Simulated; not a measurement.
# V4Ru (element-swapped structure): how the settings move a single-point run

How sensitive is a single-point run of V4Ru (element-swapped structure) to its settings? A reference run comes first, then four runs with altered input.

Computed with an electronic-structure code (reference: DFT r2SCAN, plane waves, PAW, scalar-relativistic, no spin polarisation, unless a step's input says otherwise).

**1. The system as given**

Symmetry: I4_1/amd, No. 141, tetragonal system. Conventional cell: a = 7.256 Å, b = 7.256 Å, c = 6.669 Å, α = 90.00°, β = 90.00°, γ = 90.00°. V (site symmetry m) has 2 Ru at 2.26 to 2.56 Å as nearest neighbours. Ru (site symmetry -4m2) has 8 V at 2.26 to 2.56 Å as nearest neighbours.

Coordinates:

```xyz
10
Lattice="-3.6279 3.6279 3.3346 3.6279 -3.6279 3.3346 3.6279 3.6279 -3.3346" Properties=species:S:1:pos:R:3 pbc="T T T"
V     3.6279   -1.4200    2.8731
V     1.4200    0.0000    4.5404
V     3.6279    1.4200    2.8731
V     2.2079    3.6279    1.2058
V     0.0000    1.4200    2.1288
V     5.0479    0.0000    0.4615
V     3.6279    2.2079   -1.2058
V     2.2079    0.0000    0.4615
Ru    0.0000    0.0000    0.0000
Ru    0.0000    3.6279    1.6673
```

**2. Reference**

Input file input.yaml:

```yaml
crystal:
  lattice:
    - [-3.627895, 3.627895, 3.334583]
    - [3.627895, -3.627895, 3.334583]
    - [3.627895, 3.627895, -3.334583]
  atoms:
    - { symbol: V, position: [0.2351, 0.9308, 0.3043] }
    - { symbol: V, position: [0.6808, 0.8765, 0.1957] }
    - { symbol: V, position: [0.6265, 0.9308, 0.6957] }
    - { symbol: V, position: [0.6808, 0.4851, 0.8043] }
    - { symbol: V, position: [0.5149, 0.3192, 0.1957] }
    - { symbol: V, position: [0.0692, 0.7649, 0.6957] }
    - { symbol: V, position: [0.1235, 0.3192, 0.8043] }
    - { symbol: V, position: [0.0692, 0.3735, 0.3043] }
    - { symbol: Ru, position: [0.0, 0.0, 0.0] }
    - { symbol: Ru, position: [0.75, 0.25, 0.5] }
  symmetry: { tolerance: 0.0003 }
kpoints:
  mp_grid: { grid: [4, 4, 4], shift: [0, 0, 0] }
magnetization:
  spin_polarized: false
scf:
  occupations: { method: tetrahedron }
hamiltonian:
  pseudopotentials: { kind: paw }
  xc: r2scan
basis:
  ecutwfc: 500
output:
  forces: true
  stress: true
  eigenvalues: true
  write_density: true
  write_potential: true
  elf: true
  volumetric_format: npy
```

Run with:

```console
$ dft run input.yaml --threads 1 --pin off --max-ram 2560MiB --backend cpu --events-out ev --progress --plain --runs-dir out
```

Output, shortened:

```text
Warning: output.forces, output.stress, relax.cell or npt_langevin: where a Kohn–Sham band that disperses or a degenerate level is filled in part under the method tetrahedron, the forces or the stress that this run publishes need not agree with its energy (scf.occupations.method in the [...]
Warning: RAYON_NUM_THREADS=1 ignored (pool sized by the plan → 1); use --threads N
band count auto-derived: 83 (N_el = 136.0; filled up to band 68; 82 by the electrons, moments and atoms)
[...]
Pseudopotentials: kind: paw
Pseudopotential: V, paw, valence charge 13, recommended cutoff 500 eV (meta_gga), V.paw
Pseudopotential: Ru, paw, valence charge 16, recommended cutoff 500 eV (meta_gga), Ru.paw
Functional definition: r2SCAN
[...]
Crystal: 10 atoms, lattice volume = 175.554 Å³
Basis set: ecut = 500 eV, 4481 PW (Γ), exchange–correlation on 180×180×180 points (64 copies of the dense FFT grid, shifted against one another)
Bands: 83, of which v1, the nominal top of the filled ones, is band 68 counted from 1 (67 counted from 0)
Symmetry: 16 space group operations
Space group: I41/amd (ITA 141), of the structure as read, at distance tolerance 1.7e-3 Å
k-points: 13 of 64
[...]
SCF iter   1: F=—  HF=-35109.094958 eV  |F-HF|=—  |Δ(HF+E_count)|=         —  Δρ=1.95e-2  dr2=5.52e-1  dr2_τ=1.60e-1  ethr=1.77e-3  ⟨swp⟩=5.8  Hψ=3596  notcnv=0  defer=12
[...]
SCF iter   9: F=-35109.199462 eV  HF=-35109.199462 eV  |F-HF|=1.68e-9  |Δ(HF+E_count)|=   7.04e-7  Δρ=2.91e-6  dr2=2.13e-8  dr2_τ=9.08e-10  ethr=7.35e-11  ⟨swp⟩=10.5  Hψ=7396  notcnv=0
[...]
SCF converged after 9 iterations
Stability not checked: this state was not tested for a lower state beside it, because cold or Methfessel-Paxton smearing, or corrected tetrahedra, fill the levels in a way that the test cannot read (fill_not_monotonic; see scf.lower_state_search)
Free energy (F): -35109.199462 eV
[...]
E sigma→0 (E₀):  -35109.199462 eV
Entropy (-TS):   -0.023213 eV (-2.321 meV/atom)
Fermi energy:    13.380867 eV
[...]
--- Forces (eV/Å), atoms counted from 1 ---
  atom   1  V      0.00000000     1.34793644    -1.19014974
  atom   2  V     -1.34793644    -0.00000000    -1.19014974
  atom   3  V     -0.00000000    -1.34793644    -1.19014974
  atom   4  V      1.34793644     0.00000000    -1.19014974
  atom   5  V      0.00000000    -1.34793644     1.19014974
  atom   6  V     -1.34793644    -0.00000000     1.19014974
  atom   7  V      0.00000000     1.34793644     1.19014974
  atom   8  V      1.34793644     0.00000000     1.19014974
[...]
--- Stress (GPa, compression-positive) ---
       -3.963481       0.000000       0.000000
        0.000000      -3.963481       0.000000
        0.000000      -0.000000      -9.684269
  P = ⅓ Tr σ = -5.8704 GPa (-58.704 kbar)
--- Band table (eV; the first three rows and the last of 13) ---
[...]
```

Wall time 41 s (1 thread of an Arm CPU, shared host); peak memory 0.91 GiB.

**3. The same system, input altered**

input.yaml, as its differences from that of step 2:

```diff
@@ -23,2 +23,3 @@
   occupations: { method: tetrahedron }
+  algorithm: direct_min
 hamiltonian:
@@ -28,2 +29,3 @@
   ecutwfc: 500
+  xc_grid: 2
 output:
@@ -32,5 +34 @@
   eigenvalues: true
-  write_density: true
-  write_potential: true
-  elf: true
-  volumetric_format: npy
```

Run with:

```console
$ dft run input.yaml --threads 1 --pin off --max-ram 2560MiB --backend cpu --events-out ev --progress --plain --runs-dir out
```

Output:

```text
Error: inconsistent input (scf.algorithm, scf.occupations.method): direct minimisation with tetrahedron occupations — the free energy that is minimised is that of smeared or fixed occupations, and a tetrahedron fill has neither; use a smearing scheme or fixed occupations, or the default algorithm without scf.convergence.dm_fallback
```

Wall time 0.02 s (1 thread, shared host); peak memory 0.08 GiB.

**4. Diagnosis**

Nothing was computed: the input was turned down at the start. Its message: «inconsistent input (scf.algorithm, scf.occupations.method): direct minimisation with tetrahedron occupations — the free energy that is minimised is that of smeared or fixed occupations, and a tetrahedron fill has neither ...»

Look at the input: scf.algorithm is direct_min. The combination asked for isn't defined or isn't served.

Remedy: delete scf.algorithm (the default then holds).

**5. Changed: symmetry.detect false, tolerance left out**

input.yaml, as its differences from that of step 2:

```diff
@@ -16,3 +16,3 @@
     - { symbol: Ru, position: [0.75, 0.25, 0.5] }
-  symmetry: { tolerance: 0.0003 }
+  symmetry: { detect: false }
 kpoints:
@@ -32,5 +32 @@
   eigenvalues: true
-  write_density: true
-  write_potential: true
-  elf: true
-  volumetric_format: npy
```

Run with:

```console
$ dft run input.yaml --threads 1 --pin off --max-ram 2560MiB --backend cpu --events-out ev --progress --plain --runs-dir out
```

Output, shortened:

```text
Warning: output.forces, output.stress, relax.cell or npt_langevin: where a Kohn–Sham band that disperses or a degenerate level is filled in part under the method tetrahedron, the forces or the stress that this run publishes need not agree with its energy (scf.occupations.method in the [...]
Warning: RAYON_NUM_THREADS=1 ignored (pool sized by the plan → 1); use --threads N
band count auto-derived: 83 (N_el = 136.0; filled up to band 68; 82 by the electrons, moments and atoms)
[...]
Pseudopotentials: kind: paw
Pseudopotential: V, paw, valence charge 13, recommended cutoff 500 eV (meta_gga), V.paw
Pseudopotential: Ru, paw, valence charge 16, recommended cutoff 500 eV (meta_gga), Ru.paw
Functional definition: r2SCAN
[...]
Crystal: 10 atoms, lattice volume = 175.554 Å³
Basis set: ecut = 500 eV, 4481 PW (Γ), exchange–correlation on 180×180×180 points (64 copies of the dense FFT grid, shifted against one another)
Bands: 83, of which v1, the nominal top of the filled ones, is band 68 counted from 1 (67 counted from 0)
[...]
SCF converged after 16 iterations
Stability not checked: this state was not tested for a lower state beside it, because cold or Methfessel-Paxton smearing, or corrected tetrahedra, fill the levels in a way that the test cannot read (fill_not_monotonic; see scf.lower_state_search)
Free energy (F): -35109.199462 eV
[...]
E sigma→0 (E₀):  -35109.199462 eV
Entropy (-TS):   -0.023213 eV (-2.321 meV/atom)
Fermi energy:    13.380870 eV
[...]
--- Forces (eV/Å), atoms counted from 1 ---
  atom   1  V      0.00000632     1.34790144    -1.19014555
  atom   2  V     -1.34798146    -0.00000043    -1.19018930
  atom   3  V      0.00000634    -1.34790969    -1.19013534
  atom   4  V      1.34793501    -0.00000042    -1.19013910
  atom   5  V     -0.00000649    -1.34796005     1.19016444
  atom   6  V     -1.34787677     0.00000004     1.19010798
  atom   7  V     -0.00000648     1.34794758     1.19016988
  atom   8  V      1.34792547    -0.00000004     1.19015672
[...]
--- Stress (GPa, compression-positive) ---
       -3.963612       0.000000       0.000052
        0.000000      -3.963596      -0.000002
        0.000051      -0.000002      -9.684446
  P = ⅓ Tr σ = -5.8706 GPa (-58.706 kbar)
--- Band table (eV; the first three rows and the last of 36) ---
[...]
```

Run time: 3.3 min. Hardware: 1 thread of an Arm CPU, shared host; peak memory 0.95 GiB.

The changed use of symmetry doesn't alter the result here (within 0.5 meV/atom).

**6. Changing settings: lower_state_search off**

input.yaml, as its differences from that of step 2:

```diff
@@ -23,2 +23,3 @@
   occupations: { method: tetrahedron }
+  lower_state_search: "off"
 hamiltonian:
@@ -32,5 +33 @@
   eigenvalues: true
-  write_density: true
-  write_potential: true
-  elf: true
-  volumetric_format: npy
```

Run with:

```console
$ dft run input.yaml --threads 1 --pin off --max-ram 2560MiB --backend cpu --events-out ev --progress --plain --runs-dir out
```

Output, shortened:

```text
Warning: output.forces, output.stress, relax.cell or npt_langevin: where a Kohn–Sham band that disperses or a degenerate level is filled in part under the method tetrahedron, the forces or the stress that this run publishes need not agree with its energy (scf.occupations.method in the [...]
Warning: RAYON_NUM_THREADS=1 ignored (pool sized by the plan → 1); use --threads N
band count auto-derived: 83 (N_el = 136.0; filled up to band 68; 82 by the electrons, moments and atoms)
[...]
Pseudopotentials: kind: paw
Pseudopotential: V, paw, valence charge 13, recommended cutoff 500 eV (meta_gga), V.paw
Pseudopotential: Ru, paw, valence charge 16, recommended cutoff 500 eV (meta_gga), Ru.paw
Functional definition: r2SCAN
[...]
Crystal: 10 atoms, lattice volume = 175.554 Å³
Basis set: ecut = 500 eV, 4481 PW (Γ), exchange–correlation on 180×180×180 points (64 copies of the dense FFT grid, shifted against one another)
Bands: 83, of which v1, the nominal top of the filled ones, is band 68 counted from 1 (67 counted from 0)
[...]
SCF converged after 9 iterations
Stability not checked: this state was not tested for a lower state beside it, because cold or Methfessel-Paxton smearing, or corrected tetrahedra, fill the levels in a way that the test cannot read (fill_not_monotonic; see scf.lower_state_search)
Free energy (F): -35109.199462 eV
[...]
E sigma→0 (E₀):  -35109.199462 eV
Entropy (-TS):   -0.023213 eV (-2.321 meV/atom)
Fermi energy:    13.380867 eV
[...]
--- Forces (eV/Å), atoms counted from 1 ---
  atom   1  V     -0.00000000     1.34793629    -1.19014947
  atom   2  V     -1.34793629    -0.00000000    -1.19014947
  atom   3  V      0.00000000    -1.34793629    -1.19014947
  atom   4  V      1.34793629     0.00000000    -1.19014947
  atom   5  V      0.00000000    -1.34793629     1.19014947
  atom   6  V     -1.34793629     0.00000000     1.19014947
  atom   7  V      0.00000000     1.34793629     1.19014947
  atom   8  V      1.34793629    -0.00000000     1.19014947
[...]
--- Stress (GPa, compression-positive) ---
       -3.963478      -0.000000       0.000000
       -0.000000      -3.963478       0.000000
        0.000000       0.000000      -9.684266
  P = ⅓ Tr σ = -5.8704 GPa (-58.704 kbar)
--- Band table (eV; the first three rows and the last of 13) ---
[...]
```

It took 34 s on 1 thread of an Arm CPU, shared host; peak memory 0.91 GiB.

The changed input (search for lower states) leaves the energy the same to the digits printed.

**7. A run with other settings**

input.yaml, as its differences from that of step 2:

```diff
@@ -23,2 +23,3 @@
   occupations: { method: tetrahedron }
+  max_iter: 2.5
 hamiltonian:
@@ -32,5 +33 @@
   eigenvalues: true
-  write_density: true
-  write_potential: true
-  elf: true
-  volumetric_format: npy
```

Run with:

```console
$ dft run input.yaml --threads 1 --pin off --max-ram 2560MiB --backend cpu --events-out ev --progress --plain --runs-dir out
```

Output:

```text
Error: YAML parse error: error: line 24 column 13: invalid u64
  --> <input>:24:13
   |
22 | scf:
23 |   occupations: { method: tetrahedron }
24 |   max_iter: 2.5
   |             ^ invalid u64
25 | hamiltonian:
26 |   pseudopotentials: { kind: paw }
   |
```

Wall time 0.01 s (1 thread, shared host); peak memory 0.08 GiB.

**8. What went wrong**

The run ended at the input check. It says: «line 24 column 13: invalid u64»

In the input, scf.max_iter is 2.5. The parser can't turn the typed value into what the key holds.

Remedy: delete scf.max_iter (the default then holds).

**9. Side by side**

```
                                         run     ending  energy change  pressure (GPa)  gap (eV)  force (eV/Å)  cycles     time
                                   reference  converged              0            -5.9      0.00          1.80       9     41 s
      1: scf.algorithm direct_min, xc_grid 2    refused              -               -         -             -       -   0.02 s
2: symmetry.detect false, tolerance left out  converged   0.0 meV/atom            -5.9      0.00          1.80      16  3.3 min
                   3: lower_state_search off  converged   0.0 meV/atom            -5.9      0.00          1.80       9     34 s
                             4: max_iter 2.5    refused              -               -         -             -       -   0.01 s
```

Times don't compare one to one where runs were asked for different outputs or read a saved state (see the inputs); cycles may leave out searches for a lower state.

Residual by cycle in the longest SCF loop of each run; runs are numbered as in the table. The quantity is the density residual dr2, in eV.

```
cycle  reference   run 2    run 3
    1      0.552   0.552    0.552
    2      0.154   0.154    0.154
    4    0.00461  0.0054  0.00461
    5     2.6e-4  0.0458   2.6e-4
    6     3.2e-5  7.7e-4   3.2e-5
    8     5.2e-7  2.9e-5   5.2e-7
    9     2.1e-8  2.2e-4   2.1e-8
   11          -  2.9e-5        -
   12          -  2.5e-6        -
   13          -  2.4e-6        -
   15          -  2.3e-7        -
   16          -  8.4e-8        -
```

**Reading.** Of the converged runs whose energies compare with the reference's, none moves it noticeably. Of the variants the dearest is «symmetry.detect false, tolerance left out» (3.3 min), the cheapest «lower_state_search off» (34 s), on a shared host. 2 of the 4 altered inputs did not end normally.

The reference has limits of its own: it has no spin polarisation, so a magnetic state may lie lower; its mesh is coarse for a cell with so small a gap or none; the cell is far from equilibrium (-6 GPa, forces up to 1.8 eV/Å), so its values aren't those of the relaxed material; the structure is made up and not relaxed.
